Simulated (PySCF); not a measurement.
# Solver options tried on MgCd, part 2 of 4

PySCF 2.14.0; each run moves one setting of the base script, with the edits that it forces. The steps go on from the part before.

## (4) Level shift 1 hartree

Edit 2 changes level shift: none → 1 hartree.

Input file input.py:

```python
from pyscf import gto, scf, mcscf

mol = gto.M(
    atom='Mg 0 0 0; Cd 0 0 2.893',
    basis='def2-svp',
    ecp={'Cd': 'def2-svp'},
    charge=0,
    spin=0,
    verbose=4,
)
mf = scf.RHF(mol)
mf.level_shift = 1.0
mf.kernel()
mc = mcscf.CASSCF(mf, 5, 6)
mc.kernel()
mc.analyze()
mf.dip_moment()
print('orbital energies (hartree):', mf.mo_energy[..., max(0, mol.nelec[1]-3):mol.nelec[0]+3].round(4))
```

Run with:

```
$ OMP_NUM_THREADS=1 python input.py
```

Log:

```text
PySCF version 2.14.0

[INPUT] verbose = 4
[INPUT] num. atoms = 2
[INPUT] num. electrons = 32
[INPUT] charge = 0
[INPUT] spin (= nelec alpha-beta = 2S) = 0
[INPUT] symmetry False subgroup None
[INPUT] Mole.unit = angstrom
[INPUT] Symbol           X                Y                Z      unit          X                Y                Z       unit  Magmom
[INPUT]  1 Mg     0.000000000000   0.000000000000   0.000000000000 AA    0.000000000000   0.000000000000   0.000000000000 Bohr   0.0
[INPUT]  2 Cd     0.000000000000   0.000000000000   2.893000000000 AA    0.000000000000   0.000000000000   5.466977678367 Bohr   0.0

nuclear repulsion = 43.8999414520567
number of shells = 19
number of NR pGTOs = 93
number of NR cGTOs = 49
basis = def2-svp
ecp = {'Cd': 'def2-svp'}

******** <class 'pyscf.scf.hf.RHF'> ********
method = RHF
initial guess = minao
damping factor = 0
level_shift factor = 1.0
DIIS = <class 'pyscf.scf.diis.CDIIS'>
diis_start_cycle = 1
diis_space = 8
diis_damp = 0
SCF conv_tol = 1e-09
SCF conv_tol_grad = None
SCF max_cycles = 50
direct_scf = True
direct_scf_tol = 1e-13
Set gradient conv threshold to 3.16228e-05
Initial guess from minao.
init E= -351.8515766493
  HOMO = -0.198475801976912  LUMO = 0.597809243452664  gap/eV = 21.66802
cycle= 1 E= -366.194298603494  delta_E= -14.3  |g|= 1.35  |ddm|= 2.37
  HOMO = -0.17038289083343  LUMO = 1.04072192291935  gap/eV = 32.95584
cycle= 2 E= -366.343053776723  delta_E= -0.149  |g|= 0.171  |ddm|=  1.1
  HOMO = -0.204604644121332  LUMO = 1.03536338721546  gap/eV = 33.74125
cycle= 3 E= -366.352239236805  delta_E= -0.00919  |g|= 0.0855  |ddm|= 0.332
  HOMO = -0.209739403899597  LUMO = 1.03212888207808  gap/eV = 33.79296
cycle= 4 E= -366.356210564204  delta_E= -0.00397  |g|= 0.0593  |ddm|= 0.249
  HOMO = -0.21102780577079  LUMO = 1.02939364751082  gap/eV = 33.75359
cycle= 5 E= -366.358757690286  delta_E= -0.00255  |g|= 0.0439  |ddm|= 0.209
  HOMO = -0.211928616824956  LUMO = 1.02822567015745  gap/eV = 33.74632
cycle= 6 E= -366.360216313118  delta_E= -0.00146  |g|= 0.0324  |ddm|= 0.153
  HOMO = -0.212013555103262  LUMO = 1.02708309990098  gap/eV = 33.71754
cycle= 7 E= -366.361104394999  delta_E= -0.000888  |g|= 0.025  |ddm|= 0.121
  HOMO = -0.212041726312073  LUMO = 1.0269011170375  gap/eV = 33.71335
cycle= 8 E= -366.361596855142  delta_E= -0.000492  |g|= 0.0186  |ddm|= 0.0864
  HOMO = -0.211854277423733  LUMO = 1.0266093660536  gap/eV = 33.70031
cycle= 9 E= -366.361876171665  delta_E= -0.000279  |g|= 0.014  |ddm|= 0.0627
  HOMO = -0.211896184581001  LUMO = 1.02660057194878  gap/eV = 33.70121
cycle= 10 E= -366.362027894226  delta_E= -0.000152  |g|= 0.0104  |ddm|= 0.0443
  HOMO = -0.211782891175901  LUMO = 1.02655197397906  gap/eV = 33.69681
cycle= 11 E= -366.362112808347  delta_E= -8.49e-05  |g|= 0.0079  |ddm|= 0.0319
  HOMO = -0.211815932396  LUMO = 1.02655101634707  gap/eV = 33.69768
cycle= 12 E= -366.362159152206  delta_E= -4.63e-05  |g|= 0.00587  |ddm|= 0.023
  HOMO = -0.21182693280192  LUMO = 1.02651994072147  gap/eV = 33.69713
cycle= 13 E= -366.362184510501  delta_E= -2.54e-05  |g|= 0.00436  |ddm|= 0.0167
  HOMO = -0.211853886335838  LUMO = 1.02651368853832  gap/eV = 33.69770
cycle= 14 E= -366.362198364587  delta_E= -1.39e-05  |g|= 0.00322  |ddm|= 0.0121
  HOMO = -0.211864331708171  LUMO = 1.02649270032089  gap/eV = 33.69741
cycle= 15 E= -366.362206072345  delta_E= -7.71e-06  |g|= 0.00243  |ddm|= 0.00882
  HOMO = -0.211862128623693  LUMO = 1.02647601522623  gap/eV = 33.69690
cycle= 16 E= -366.362210471235  delta_E= -4.4e-06  |g|= 0.00186  |ddm|= 0.00655
  HOMO = -0.211858215387274  LUMO = 1.02647653560113  gap/eV = 33.69680
cycle= 17 E= -366.362213025205  delta_E= -2.55e-06  |g|= 0.00143  |ddm|= 0.00487
  HOMO = -0.211856014866804  LUMO = 1.0264728508517  gap/eV = 33.69664
cycle= 18 E= -366.362214522241  delta_E= -1.5e-06  |g|= 0.00113  |ddm|= 0.00363
  HOMO = -0.211854614896289  LUMO = 1.02647057835691  gap/eV = 33.69654
cycle= 19 E= -366.362215426337  delta_E= -9.04e-07  |g|= 0.000881  |ddm|= 0.00273
  HOMO = -0.211851579774034  LUMO = 1.02647172589453  gap/eV = 33.69649
cycle= 20 E= -366.362215975858  delta_E= -5.5e-07  |g|= 0.000709  |ddm|= 0.00208
  HOMO = -0.21185186937327  LUMO = 1.02647112176935  gap/eV = 33.69648
cycle= 21 E= -366.362216311729  delta_E= -3.36e-07  |g|= 0.000559  |ddm|= 0.00157
  HOMO = -0.211850707754635  LUMO = 1.02646921281851  gap/eV = 33.69640
cycle= 22 E= -366.362216517562  delta_E= -2.06e-07  |g|= 0.000458  |ddm|= 0.0012
  HOMO = -0.211852371495866  LUMO = 1.0264679887709  gap/eV = 33.69641
cycle= 23 E= -366.362216646118  delta_E= -1.29e-07  |g|= 0.000362  |ddm|= 0.000914
  HOMO = -0.2118541240105  LUMO = 1.02646662174882  gap/eV = 33.69642
cycle= 24 E= -366.36221672604  delta_E= -7.99e-08  |g|= 0.000285  |ddm|= 0.000701
  HOMO = -0.211854382262906  LUMO = 1.02646635991095  gap/eV = 33.69642
cycle= 25 E= -366.362216776176  delta_E= -5.01e-08  |g|= 0.000225  |ddm|= 0.000538
  HOMO = -0.211854809148463  LUMO = 1.0264663950032  gap/eV = 33.69644
cycle= 26 E= -366.362216807683  delta_E= -3.15e-08  |g|= 0.000178  |ddm|= 0.000409
  HOMO = -0.211855080684778  LUMO = 1.02646564397139  gap/eV = 33.69642
cycle= 27 E= -366.362216827862  delta_E= -2.02e-08  |g|= 0.000141  |ddm|= 0.000321
  HOMO = -0.211854780671395  LUMO = 1.02646529382857  gap/eV = 33.69641
cycle= 28 E= -366.362216840841  delta_E= -1.3e-08  |g|= 0.000113  |ddm|= 0.000254
  HOMO = -0.211854548885597  LUMO = 1.02646572577371  gap/eV = 33.69641
cycle= 29 E= -366.362216849272  delta_E= -8.43e-09  |g|= 9.27e-05  |ddm|= 0.000201
  HOMO = -0.211854412415661  LUMO = 1.02646526248451  gap/eV = 33.69639
cycle= 30 E= -366.362216854771  delta_E= -5.5e-09  |g|= 7.48e-05  |ddm|= 0.000161
  HOMO = -0.211854108570805  LUMO = 1.02646590426746  gap/eV = 33.69640
cycle= 31 E= -366.362216858338  delta_E= -3.57e-09  |g|= 6.14e-05  |ddm|= 0.000127
  HOMO = -0.211854019734169  LUMO = 1.02646594572331  gap/eV = 33.69640
cycle= 32 E= -366.36221686067  delta_E= -2.33e-09  |g|= 4.98e-05  |ddm|= 0.000102
  HOMO = -0.211854041195409  LUMO = 1.02646592423991  gap/eV = 33.69640
cycle= 33 E= -366.362216862194  delta_E= -1.52e-09  |g|= 4.06e-05  |ddm|= 8.26e-05
  HOMO = -0.211854017856588  LUMO = 1.02646585796306  gap/eV = 33.69640
cycle= 34 E= -366.362216863185  delta_E= -9.91e-10  |g|= 3.28e-05  |ddm|= 6.68e-05
  HOMO = -0.211854047430968  LUMO = 1.02646614884898  gap/eV = 33.69641
cycle= 35 E= -366.362216863823  delta_E= -6.38e-10  |g|= 2.64e-05  |ddm|= 5.23e-05
  HOMO = -0.21185476304575  LUMO = 0.0264675276219183  gap/eV = 6.48508
Extra cycle  E= -366.362216864849  delta_E= -1.03e-09  |g|= 1.64e-05  |ddm|= 0.000139
converged SCF energy = -366.362216864849

******** <class 'pyscf.mcscf.mc1step.CASSCF'> ********
CAS (3e+3e, 5o), ncore = 13, nvir = 31
max_cycle_macro = 50
max_cycle_micro = 4
conv_tol = 1e-07
conv_tol_grad = None
orbital rotation max_stepsize = 0.02
orbital rotation threshold for CI restart = 0.01
augmented hessian ah_max_cycle = 30
augmented hessian ah_conv_tol = 1e-12
augmented hessian ah_linear dependence = 1e-14
augmented hessian ah_level shift = 1e-08
augmented hessian ah_start_tol = 2.5
augmented hessian ah_start_cycle = 3
augmented hessian ah_grad_trust_region = 3
kf_trust_region = 3
kf_interval = 4
ci_response_space = 4
ci_grad_trust_region = 3
with_dep4 0
natorb = False
canonicalization = True
sorting_mo_energy = False
ao2mo_level = 2
internal_rotation = False
******** <class 'pyscf.fci.direct_spin1.FCISolver'> ********
max. cycles = 50
conv_tol = 1e-08
davidson only = False
linear dependence = 1e-12
level shift = 0.001
max iter space = 12
nroots = 1
pspace_size = 400
spin = None
CASCI E = -366.368805087389  S^2 = 0.0000000
Set conv_tol_grad to 0.000316228
macro iter   1 ( 21 JK    4 micro), CASSCF E = -366.377964836401  dE = -9.15974901e-03  S^2 = 0.0000000
               |grad[o]|=0.00944  |grad[c]|=0.0149  |ddm|=0.0689  |maxRot[o]|=0.264
macro iter   2 ( 21 JK    4 micro), CASSCF E = -366.383769356509  dE = -5.80452011e-03  S^2 = 0.0000000
               |grad[o]|=0.0119  |grad[c]|=0.00731  |ddm|=0.0335  |maxRot[o]|=0.314
macro iter   3 ( 13 JK    4 micro), CASSCF E = -366.383891147495  dE = -1.21790985e-04  S^2 = 0.0000000
               |grad[o]|=0.0023  |grad[c]|=0.0105  |ddm|=0.00188  |maxRot[o]|=0.052
macro iter   4 (  5 JK    2 micro), CASSCF E = -366.383891354586  dE = -2.07091546e-07  S^2 = 0.0000000
               |grad[o]|=0.000241  |grad[c]|=0.00183  |ddm|=8.12e-05  |maxRot[o]|= 0.03
macro iter   5 (  3 JK    1 micro), CASSCF E = -366.383891408695  dE = -5.41089094e-08  S^2 = 0.0000000
               |grad[o]|=0.000106  |grad[c]|=0.00104  |ddm|=8.56e-05  |maxRot[o]|= 0.02
macro iter   6 (  1 JK    1 micro), CASSCF E = -366.383891408728  dE = -3.31397132e-11  S^2 = 0.0000000
               |grad[o]|=1.45e-05  |grad[c]|=4.38e-06  |ddm|=7.51e-06  |maxRot[o]|=    0
1-step CASSCF converged in   6 macro ( 64 JK  16 micro) steps
CASSCF canonicalization
Density matrix diagonal elements [1.9999986  1.96788403 1.90406239 0.06402759 0.06402738]
CASSCF energy = -366.383891408728
CASCI E = -366.383891408728  E(CI) = -6.77388652509103  S^2 = 0.0000000
Natural occ [1.9999986  1.99997811 1.87196832 0.06402765 0.06402733]
Natural orbital (expansion on meta-Lowdin AOs) in CAS space
               #1        #2        #3        #4        #5
0 Mg 1s          0.00000   0.00001  -0.00015   0.00000  -0.00000
0 Mg 2s         -0.00004  -0.00493  -0.00201   0.00000  -0.00000
0 Mg 3s         -0.00002   0.10932   0.98459  -0.00004   0.00009
0 Mg 4s          0.00003  -0.05718   0.05297  -0.00001   0.00001
0 Mg 2px         0.00016  -0.00002   0.00000  -0.00093   0.00058
0 Mg 2py        -0.00188  -0.00002   0.00000   0.00058   0.00093
0 Mg 2pz        -0.00001  -0.00257   0.00139   0.00000  -0.00000
0 Mg 3px         0.00004   0.00002  -0.00002  -0.82263   0.51419
0 Mg 3py        -0.00064   0.00002  -0.00001   0.51419   0.82263
0 Mg 3pz        -0.00001   0.08801   0.03079   0.00056  -0.00125
0 Mg 4px         0.00001   0.00001  -0.00001   0.13625  -0.08516
0 Mg 4py        -0.00010   0.00000  -0.00000  -0.08516  -0.13625
0 Mg 4pz         0.00004  -0.02769   0.00137  -0.00014   0.00031
0 Mg 3dxy        0.00061   0.00000  -0.00000  -0.00000  -0.00003
0 Mg 3dyz       -0.00109   0.00002  -0.00004  -0.03360  -0.05375
0 Mg 3dz^2       0.00000   0.01752   0.01501  -0.00007   0.00014
0 Mg 3dxz        0.00005   0.00003  -0.00006   0.05375  -0.03360
0 Mg 3dx2-y2    -0.01928  -0.00000   0.00000   0.00003  -0.00000
1 Cd 4s         -0.00319  -0.02117   0.00278   0.00000  -0.00000
1 Cd 5s          0.00002  -0.98345   0.11163   0.00005  -0.00010
1 Cd 6s          0.00012  -0.03446   0.07732   0.00003  -0.00006
1 Cd 7s         -0.00059   0.03777   0.02891   0.00003  -0.00006
1 Cd 8s         -0.00082   0.05544   0.00490  -0.00001   0.00001
1 Cd 4px        -0.00168  -0.00233  -0.03097  -0.00002   0.00005
1 Cd 4py        -0.00045   0.00000   0.00001   0.00178  -0.00111
1 Cd 4pz        -0.00061  -0.00000  -0.00000   0.00111   0.00178
1 Cd 5px         0.00008  -0.02209  -0.03141  -0.00009   0.00019
1 Cd 5py         0.00014  -0.00000   0.00000  -0.00062   0.00039
1 Cd 5pz         0.00011   0.00000  -0.00000  -0.00039  -0.00062
1 Cd 6px         0.00007  -0.00503  -0.03532  -0.00007   0.00016
1 Cd 6py        -0.00008   0.00002  -0.00003  -0.11867   0.07417
1 Cd 6pz        -0.00028  -0.00001   0.00002  -0.07417  -0.11867
1 Cd 4dxy        0.00843  -0.00009  -0.00000   0.04507   0.07210
1 Cd 4dyz        0.00009  -0.04588  -0.05697  -0.00006   0.00014
1 Cd 4dz^2      -0.00046  -0.00013  -0.00000  -0.07210   0.04507
1 Cd 4dxz        0.49069   0.00001  -0.00000   0.00000   0.00000
1 Cd 4dx2-y2     0.82758   0.00003   0.00000  -0.00000   0.00000
1 Cd 5dxy        0.00453  -0.00005   0.00001  -0.02497  -0.03994
1 Cd 5dyz       -0.00006   0.00106   0.02916  -0.00002   0.00005
1 Cd 5dz^2      -0.00025  -0.00008   0.00001   0.03994  -0.02497
1 Cd 5dxz        0.27114   0.00001  -0.00000  -0.00000  -0.00000
1 Cd 5dx2-y2     0.01840   0.00000   0.00000   0.00000   0.00000
1 Cd 4f-3       -0.00000   0.00000   0.00000   0.00003  -0.00000
1 Cd 4f-2       -0.00042  -0.00000   0.00000   0.00000   0.00000
1 Cd 4f-1       -0.00000   0.00000  -0.00000   0.00129   0.00207
1 Cd 4f+0       -0.00000  -0.00074  -0.00059  -0.00000   0.00000
1 Cd 4f+1        0.00000   0.00000  -0.00000  -0.00207   0.00129
1 Cd 4f+2        0.00026   0.00000  -0.00000  -0.00000  -0.00000
1 Cd 4f+3        0.00000  -0.00000  -0.00000  -0.00000  -0.00003
<mo_coeff-mcscf|mo_coeff-hf>  1      1        0.99999999
<mo_coeff-mcscf|mo_coeff-hf>  2      2        0.99999394
<mo_coeff-mcscf|mo_coeff-hf>  3      3        0.99998584
<mo_coeff-mcscf|mo_coeff-hf>  4      4        0.99999229
<mo_coeff-mcscf|mo_coeff-hf>  5      5        0.99676124
<mo_coeff-mcscf|mo_coeff-hf>  6      6        0.99675529
<mo_coeff-mcscf|mo_coeff-hf>  7      7        0.99999416
<mo_coeff-mcscf|mo_coeff-hf>  8      8       -0.47733965
<mo_coeff-mcscf|mo_coeff-hf>  8      9        0.87871871
<mo_coeff-mcscf|mo_coeff-hf>  9      8        0.87871721
<mo_coeff-mcscf|mo_coeff-hf>  9      9        0.47733878
<mo_coeff-mcscf|mo_coeff-hf>  10     10       0.99960639
<mo_coeff-mcscf|mo_coeff-hf>  11     12       0.95926360
<mo_coeff-mcscf|mo_coeff-hf>  12     11       0.95922402
<mo_coeff-mcscf|mo_coeff-hf>  13     13       0.99999891
<mo_coeff-mcscf|mo_coeff-hf>  14     14       0.99994312
<mo_coeff-mcscf|mo_coeff-hf>  15     15       0.99985065
<mo_coeff-mcscf|mo_coeff-hf>  16     16       0.99912897
<mo_coeff-mcscf|mo_coeff-hf>  17     17       0.73047326
<mo_coeff-mcscf|mo_coeff-hf>  17     20       0.58852555
<mo_coeff-mcscf|mo_coeff-hf>  18     18       0.73047179
<mo_coeff-mcscf|mo_coeff-hf>  18     21       0.58852504
<mo_coeff-mcscf|mo_coeff-hf>  19     19       0.99973505
<mo_coeff-mcscf|mo_coeff-hf>  20     17      -0.47552382
<mo_coeff-mcscf|mo_coeff-hf>  20     18      -0.42238072
<mo_coeff-mcscf|mo_coeff-hf>  20     20       0.56579939
<mo_coeff-mcscf|mo_coeff-hf>  20     21       0.52378966
<mo_coeff-mcscf|mo_coeff-hf>  21     17       0.42238110
<mo_coeff-mcscf|mo_coeff-hf>  21     18      -0.47552201
<mo_coeff-mcscf|mo_coeff-hf>  21     20      -0.52379034
<mo_coeff-mcscf|mo_coeff-hf>  21     21       0.56579979
<mo_coeff-mcscf|mo_coeff-hf>  22     22       0.99988659
<mo_coeff-mcscf|mo_coeff-hf>  23     23       0.99946553
<mo_coeff-mcscf|mo_coeff-hf>  24     24       0.99989521
<mo_coeff-mcscf|mo_coeff-hf>  25     25       0.94682432
<mo_coeff-mcscf|mo_coeff-hf>  26     26       0.94682432
<mo_coeff-mcscf|mo_coeff-hf>  27     28       0.95739492
<mo_coeff-mcscf|mo_coeff-hf>  28     27       0.95739493
<mo_coeff-mcscf|mo_coeff-hf>  29     29       0.99975910
<mo_coeff-mcscf|mo_coeff-hf>  30     30       0.46567399
<mo_coeff-mcscf|mo_coeff-hf>  30     31       0.81306387
<mo_coeff-mcscf|mo_coeff-hf>  31     30       0.81306474
<mo_coeff-mcscf|mo_coeff-hf>  31     31      -0.46567421
<mo_coeff-mcscf|mo_coeff-hf>  32     32       0.99996682
<mo_coeff-mcscf|mo_coeff-hf>  33     33       0.93636646
<mo_coeff-mcscf|mo_coeff-hf>  34     34       0.93636646
<mo_coeff-mcscf|mo_coeff-hf>  35     35       0.99996671
<mo_coeff-mcscf|mo_coeff-hf>  36     36       0.90296729
<mo_coeff-mcscf|mo_coeff-hf>  36     37       0.42970699
<mo_coeff-mcscf|mo_coeff-hf>  37     36      -0.42970699
<mo_coeff-mcscf|mo_coeff-hf>  37     37       0.90296729
<mo_coeff-mcscf|mo_coeff-hf>  38     39       0.91795120
<mo_coeff-mcscf|mo_coeff-hf>  39     38       0.91795120
<mo_coeff-mcscf|mo_coeff-hf>  40     40       0.99999118
<mo_coeff-mcscf|mo_coeff-hf>  41     41       0.99999991
<mo_coeff-mcscf|mo_coeff-hf>  42     45       0.98145701
<mo_coeff-mcscf|mo_coeff-hf>  43     44       0.98145701
<mo_coeff-mcscf|mo_coeff-hf>  44     43       0.96034567
<mo_coeff-mcscf|mo_coeff-hf>  45     42       0.96034567
<mo_coeff-mcscf|mo_coeff-hf>  46     46       0.90815426
<mo_coeff-mcscf|mo_coeff-hf>  46     47       0.41863493
<mo_coeff-mcscf|mo_coeff-hf>  47     46      -0.41863493
<mo_coeff-mcscf|mo_coeff-hf>  47     47       0.90815427
<mo_coeff-mcscf|mo_coeff-hf>  48     48       0.99999998
<mo_coeff-mcscf|mo_coeff-hf>  49     49       1.00000000
** Largest CI components **
  [alpha occ-orbitals] [beta occ-orbitals]            CI coefficient
  [0 1 2]              [0 1 2]                         0.967457756883
  [0 1 3]              [0 1 3]                        -0.134577814285
  [0 1 4]              [0 1 4]                        -0.134577610299
 ** Mulliken pop on meta-lowdin orthogonal AOs  **
 ** Mulliken pop  **
pop of  0 Mg 1s           2.00000
pop of  0 Mg 2s           1.99999
pop of  0 Mg 3s           1.84872
pop of  0 Mg 4s           0.01985
pop of  0 Mg 2px          2.00000
pop of  0 Mg 2py          2.00000
pop of  0 Mg 2pz          1.99998
pop of  0 Mg 3px          0.06954
pop of  0 Mg 3py          0.06954
pop of  0 Mg 3pz          0.03000
pop of  0 Mg 4px          0.00192
pop of  0 Mg 4py          0.00192
pop of  0 Mg 4pz          0.02096
pop of  0 Mg 3dxy         0.00000
pop of  0 Mg 3dyz         0.02736
pop of  0 Mg 3dz^2        0.00794
pop of  0 Mg 3dxz         0.02736
pop of  0 Mg 3dx2-y2      0.00236
pop of  1 Cd 4s           1.81801
pop of  1 Cd 5s           1.95859
pop of  1 Cd 6s           0.01755
pop of  1 Cd 7s           0.06488
pop of  1 Cd 8s           0.12350
pop of  1 Cd 4px          1.98972
pop of  1 Cd 4py          1.78704
pop of  1 Cd 4pz          1.78704
pop of  1 Cd 5px          0.00708
pop of  1 Cd 5py          0.17271
pop of  1 Cd 5pz          0.17271
pop of  1 Cd 6px          0.00434
pop of  1 Cd 6py          0.04089
pop of  1 Cd 6pz          0.04089
pop of  1 Cd 4dxy         1.52338
pop of  1 Cd 4dyz         1.52750
pop of  1 Cd 4dz^2        1.52338
pop of  1 Cd 4dxz         1.53039
pop of  1 Cd 4dx2-y2      1.99901
pop of  1 Cd 5dxy         0.44119
pop of  1 Cd 5dyz         0.43334
pop of  1 Cd 5dz^2        0.44119
pop of  1 Cd 5dxz         0.46725
pop of  1 Cd 5dx2-y2      0.00099
pop of  1 Cd 4f-3         0.00000
pop of  1 Cd 4f-2         0.00000
pop of  1 Cd 4f-1         0.00000
pop of  1 Cd 4f+0         0.00000
pop of  1 Cd 4f+1         0.00000
pop of  1 Cd 4f+2         0.00000
pop of  1 Cd 4f+3         0.00000
 ** Mulliken atomic charges  **
charge of    0Mg =     -0.12744
charge of    1Cd =      0.12744
Mulliken spin population analysis on meta-Lowdin AOs:
 ** Mulliken pop on meta-lowdin orthogonal AOs  **
 ** Mulliken pop  **
pop of  0 Mg 1s           0.00000
pop of  0 Mg 2s          -0.00000
pop of  0 Mg 3s          -0.00000
pop of  0 Mg 4s          -0.00000
pop of  0 Mg 2px         -0.00000
pop of  0 Mg 2py         -0.00000
pop of  0 Mg 2pz         -0.00000
pop of  0 Mg 3px          0.00000
pop of  0 Mg 3py          0.00000
pop of  0 Mg 3pz         -0.00000
pop of  0 Mg 4px          0.00000
pop of  0 Mg 4py          0.00000
pop of  0 Mg 4pz          0.00000
pop of  0 Mg 3dxy         0.00000
pop of  0 Mg 3dyz         0.00000
pop of  0 Mg 3dz^2       -0.00000
pop of  0 Mg 3dxz         0.00000
pop of  0 Mg 3dx2-y2      0.00000
pop of  1 Cd 4s          -0.00000
pop of  1 Cd 5s           0.00000
pop of  1 Cd 6s          -0.00000
pop of  1 Cd 7s          -0.00000
pop of  1 Cd 8s           0.00000
pop of  1 Cd 4px          0.00000
pop of  1 Cd 4py         -0.00000
pop of  1 Cd 4pz         -0.00000
pop of  1 Cd 5px         -0.00000
pop of  1 Cd 5py         -0.00000
pop of  1 Cd 5pz          0.00000
pop of  1 Cd 6px          0.00000
pop of  1 Cd 6py          0.00000
pop of  1 Cd 6pz          0.00000
pop of  1 Cd 4dxy         0.00000
pop of  1 Cd 4dyz         0.00000
pop of  1 Cd 4dz^2        0.00000
pop of  1 Cd 4dxz         0.00000
pop of  1 Cd 4dx2-y2      0.00000
pop of  1 Cd 5dxy         0.00000
pop of  1 Cd 5dyz        -0.00000
pop of  1 Cd 5dz^2        0.00000
pop of  1 Cd 5dxz        -0.00000
pop of  1 Cd 5dx2-y2      0.00000
pop of  1 Cd 4f-3         0.00000
pop of  1 Cd 4f-2        -0.00000
pop of  1 Cd 4f-1         0.00000
pop of  1 Cd 4f+0        -0.00000
pop of  1 Cd 4f+1         0.00000
pop of  1 Cd 4f+2         0.00000
pop of  1 Cd 4f+3         0.00000
 ** Mulliken atomic charges  **
charge of    0Mg =     12.00000
charge of    1Cd =     20.00000
spop of 0 Mg 1s         0.00000
spop of 0 Mg 2s        -0.00000
spop of 0 Mg 3s        -0.00000
spop of 0 Mg 4s        -0.00000
spop of 0 Mg 2px       -0.00000
spop of 0 Mg 2py       -0.00000
spop of 0 Mg 2pz       -0.00000
spop of 0 Mg 3px        0.00000
spop of 0 Mg 3py        0.00000
spop of 0 Mg 3pz       -0.00000
spop of 0 Mg 4px        0.00000
spop of 0 Mg 4py        0.00000
spop of 0 Mg 4pz        0.00000
spop of 0 Mg 3dxy       0.00000
spop of 0 Mg 3dyz       0.00000
spop of 0 Mg 3dz^2     -0.00000
spop of 0 Mg 3dxz       0.00000
spop of 0 Mg 3dx2-y2    0.00000
spop of 1 Cd 4s        -0.00000
spop of 1 Cd 5s         0.00000
spop of 1 Cd 6s        -0.00000
spop of 1 Cd 7s        -0.00000
spop of 1 Cd 8s         0.00000
spop of 1 Cd 4px        0.00000
spop of 1 Cd 4py       -0.00000
spop of 1 Cd 4pz       -0.00000
spop of 1 Cd 5px       -0.00000
spop of 1 Cd 5py       -0.00000
spop of 1 Cd 5pz        0.00000
spop of 1 Cd 6px        0.00000
spop of 1 Cd 6py        0.00000
spop of 1 Cd 6pz        0.00000
spop of 1 Cd 4dxy       0.00000
spop of 1 Cd 4dyz       0.00000
spop of 1 Cd 4dz^2      0.00000
spop of 1 Cd 4dxz       0.00000
spop of 1 Cd 4dx2-y2    0.00000
spop of 1 Cd 5dxy       0.00000
spop of 1 Cd 5dyz      -0.00000
spop of 1 Cd 5dz^2      0.00000
spop of 1 Cd 5dxz      -0.00000
spop of 1 Cd 5dx2-y2    0.00000
spop of 1 Cd 4f-3       0.00000
spop of 1 Cd 4f-2      -0.00000
spop of 1 Cd 4f-1       0.00000
spop of 1 Cd 4f+0      -0.00000
spop of 1 Cd 4f+1       0.00000
spop of 1 Cd 4f+2       0.00000
spop of 1 Cd 4f+3       0.00000
Mulliken atomic spins:
spin of  0Mg =      0.00000
spin of  1Cd =      0.00000
Dipole moment(X, Y, Z, Debye):  0.00000,  0.00000,  0.33548
orbital energies (hartree): [-0.7321 -0.3406 -0.2119  0.0265  0.0265  0.0321]
```

Wall time 2.9 s (1 thread of Arm Neoverse V1, shared host).

Result: E(SCF) = -366.362217 Eh (no change), 35 cycles, E(CAS) − E(SCF) = -0.02167 Eh, μ = 0.34 D (of the SCF density).

Natural occupations of the active orbitals: 2.00, 2.00, 1.87, 0.06, 0.06. 

(Continued in part 3 of 4.)
